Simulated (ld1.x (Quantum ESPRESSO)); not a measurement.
# Pseudopotential generation for bromine: TM, PBEsol

Aim: build the potential from the settings below, then test how well it stands in for the atom: other configurations, scattering, ghost states and the plane-wave cutoff that it needs.

Program: ld1.x (Quantum ESPRESSO) 7.5. Reference atom: PBEsol, scalar-relativistic, spherical and spin-unpolarised. All values are calculated.

### Step 1. The atom and the settings

Typed settings, in words:

| Quantity | Value |
| --- | --- |
| element | bromine (Br, Z = 35) |
| type | norm-conserving Troullier–Martins (Kleinman–Bylander form) |
| frozen core | [Ne] |
| valence charge | 25 |
| reference configuration | 3s2 3p6 3d10 4s1.75 4p5.25 |
| partial waves | 3s (bound): rc 0.85 bohr; 3d (bound): rc 1.15 bohr; 3p (bound): rc 0.80 bohr |
| occupied shells without a wave | 4p, 4s |
| local potential | the p channel |
| core correction | a·sin(br)/r model core inside 0.80 bohr |

An earlier all-electron run gives the scale for the radii.

All-electron outer shells of the reference configuration (PBEsol, scalar-relativistic, ld1.x):

```
shell  level (eV)  outermost node (bohr)  outermost maximum (bohr)
   2s    -1732.22                   0.06                      0.16
   2p    -1528.25                      –                      0.13
   3s     -238.03                   0.23                      0.48
   3p     -173.65                   0.21                      0.48
   3d      -67.10                      –                      0.43
   4s      -20.34                   0.67                      1.41
   4p       -8.01                   0.70                      1.66
```

### Step 2. Generation

Input file Br.in:

```
 &input
   title='Br', zed=35., rel=1, dft='PBESOL', iswitch=3,
   config='[Ar] 3d10 4s1.75 4p5.25',
   nld=3, rlderiv=1.25, eminld=-19.0, emaxld=5.0, deld=0.04
 /
 &inputp
   pseudotype=2, tm=.true., lloc=1,
   nlcc=.true., rcore=0.80,
   file_pseudopw='Br.UPF', file_wfcaegen='ae.wfc', file_wfcncgen='nc.wfc', file_beta='beta', file_chi='chi'
 /
3
3S  1  0   2.00   0.00  0.85  0.85  0.0
3D  3  2  10.00   0.00  1.15  1.15  0.0
3P  2  1   6.00   0.00  0.80  0.80  0.0
 &test
   configts(1)='3s2 3p6 3d10 4s1.75 4p5.25'
 /
```

On the command line:

```
$ ld1.x < Br.in > Br.out
```

Output in Br.out (without the banner and most projector matrices):

```text
     Program LD1 v.7.5
     --------------------------- All-electron run ----------------------------

     Br
     scalar relativistic calculation

     atomic number is 35.00
     dft =PBESOL   lsd =0 sic =0 latt =0  beta=0.20 tr2=1.0E-14
     Exchange-correlation= PBESOL
                           (   1   4  10   8   0   0   0)
     mesh =1213 r(mesh) =  98.95369 a.u. xmin = -7.00 dx = 0.01250
     1 Ry =  13.60569312 eV, c = 137.03599908

     n l     nl                  e(Ry)          e(Ha)          e(eV)
     1 0     1S 1( 2.00)      -978.1503      -489.0752    -13308.4131
     2 0     2S 1( 2.00)      -127.3158       -63.6579     -1732.2198
     2 1     2P 1( 6.00)      -112.3245       -56.1622     -1528.2526
     3 0     3S 1( 2.00)       -17.4952        -8.7476      -238.0338
     3 1     3P 1( 6.00)       -12.7634        -6.3817      -173.6556
     3 2     3D 1(10.00)        -4.9321        -2.4660       -67.1046
     4 0     4S 1( 1.75)        -1.4947        -0.7473       -20.3363
     4 1     4P 1( 5.25)        -0.5886        -0.2943        -8.0079

     final scf error:  7.0E-15 reached in  36 iterations

     Etot =   -5209.154545 Ry,   -2604.577273 Ha,  -70874.158175 eV

     Ekin =    5321.365592 Ry,    2660.682796 Ha,   72400.867237 eV
     Encl =  -12563.965224 Ry,   -6281.982612 Ha, -170941.455252 eV
     Eh   =    2214.096892 Ry,    1107.048446 Ha,   30124.322852 eV
     Exc  =    -180.651804 Ry,     -90.325902 Ha,   -2457.893012 eV

     normalization and overlap integrals

     s(1S/1S) =  1.000000  <r> =   0.0428  <r2> =    0.0025  r(max) =   0.0279
     s(2S/2S) =  1.000000  <r> =   0.1897  <r2> =    0.0424  r(max) =   0.1584
     s(2P/2P) =  1.000000  <r> =   0.1655  <r2> =    0.0335  r(max) =   0.1280
     s(3S/3S) =  1.000000  <r> =   0.5519  <r2> =    0.3504  r(max) =   0.4817
     s(3P/3P) =  1.000000  <r> =   0.5644  <r2> =    0.3733  r(max) =   0.4817
     s(3D/3D) =  1.000000  <r> =   0.5904  <r2> =    0.4327  r(max) =   0.4305
     s(4S/4S) =  1.000000  <r> =   1.6709  <r2> =    3.2055  r(max) =   1.4115
     s(4P/4P) =  1.000000  <r> =   2.0928  <r2> =    5.1640  r(max) =   1.6606

     ------------------------ End of All-electron run ------------------------

     --------------------- Generating NC pseudopotential ---------------------

      Generating local pot.: lloc=1, matching radius rcloc =   0.8000

      Computing core charge for nlcc:
     Message from routine set_rho_core:
     d rho/ d r > 0

      Wfc   3S  rcut= 0.856  Using Troullier-Martins method

      Wfc   3D  rcut= 1.156  Using Troullier-Martins method

     ------------------- End of pseudopotential generation -------------------

     [... the all-electron block is printed once more ...]


     Computing logarithmic derivative in   1.25348

       Warning: n=3, l=2 expected 0 nodes, found 1
       Setting wfc to zero for this iteration
       (This warning will only be printed once per wavefunction)

     Computing logarithmic derivative in   1.25348
     Computing the partial wave expansion
     R is outside the sphere for l=    0 j= 0.00
       no projector for channel:   1
     R is outside the sphere for l=    2 j= 0.00

     ---------------------- Testing the pseudopotential ----------------------

     Br
     scalar relativistic calculation

     atomic number is 35.00   valence charge is 25.00
     dft =PBESOL   lsd =0 sic =0 latt =0  beta=0.20 tr2=1.0E-14
     mesh =1213 r(mesh) =  98.95369 xmin = -7.00 dx = 0.01250

     n l     nl             e AE (Ry)        e PS (Ry)    De AE-PS (Ry)
     1 0     3S   1( 2.00)      -17.49516      -17.49516        0.00000
     2 1     3P   1( 6.00)      -12.76345      -12.76358        0.00014
     3 2     3D   1(10.00)       -4.93209       -4.93211        0.00001
     2 0     4S   1( 1.75)       -1.49469       -1.63168        0.13699  !
     3 1     4P   1( 5.25)       -0.58857       -0.60050        0.01194  !

     eps = 2.1E-15  iter = 19

     Etot =   -5209.154545 Ry,   -2604.577273 Ha,  -70874.158175 eV
     Etotps =  -931.616193 Ry,    -465.808096 Ha,  -12675.284028 eV

     Ekin =     445.351853 Ry,     222.675926 Ha,    6059.320639 eV
     Encl =   -1794.090406 Ry,    -897.045203 Ha,  -24409.843501 eV
     Ehrt =     666.134002 Ry,     333.067001 Ha,    9063.214810 eV
     Ecxc =    -182.504939 Ry,     -91.252470 Ha,   -2483.106199 eV
     (Ecc =    -114.929843 Ry,     -57.464921 Ha,   -1563.700174 eV)
     Epseu=     -66.506702 Ry,     -33.253351 Ha,    -904.869777 eV

     ---------------------- End of pseudopotential test ----------------------
```

Wall time 2.2 s (1 thread of Intel Xeon 6975P-C, shared host). (Generation and the later configuration tests together.)

Partial waves on a coarse radial grid (AE all-electron, PS pseudo):

```
r (bohr)    3s AE   3s PS    3p AE   3p PS
   0.057  -0.0380  0.2178  -0.5808  0.0534
   0.115  -0.7903  0.4362  -0.7535  0.2085
   0.172  -0.6287  0.6441  -0.3556  0.4357
   0.230  -0.0143  0.8447   0.2357  0.7056
   0.288   0.6276  1.0288   0.7660  0.9719
   0.345   1.1020  1.1852   1.1368  1.1918
   0.402   1.3845  1.3065   1.3518  1.3439
   0.460   1.5023  1.3816   1.4387  1.4179
   0.518   1.4961  1.3981   1.4295  1.4151
   0.575   1.4125  1.3551   1.3594  1.3531
   0.632   1.2859  1.2613   1.2540  1.2523
   0.690   1.1377  1.1308   1.1291  1.1288
   0.747   0.9888  0.9878   1.0013  1.0013
   0.805   0.8440  0.8440   0.8744  0.8744
   0.862   0.7138  0.7138   0.7575  0.7575
   0.920   0.5959  0.5959   0.6490  0.6490
   0.977   0.4952  0.4952   0.5538  0.5538
   1.035   0.4074  0.4074   0.4685  0.4685
   1.092   0.3346  0.3346   0.3958  0.3958
   1.150   0.2726  0.2726   0.3320  0.3320
   1.208   0.2212  0.2212   0.2776  0.2776
   1.265   0.1796  0.1796   0.2322  0.2322
   1.322   0.1454  0.1454   0.1937  0.1937
   1.380   0.1170  0.1170   0.1608  0.1608
   1.438   0.0939  0.0939   0.1332  0.1332
   1.495   0.0755  0.0755   0.1105  0.1105
```

(Continued in part 2 of 2.)
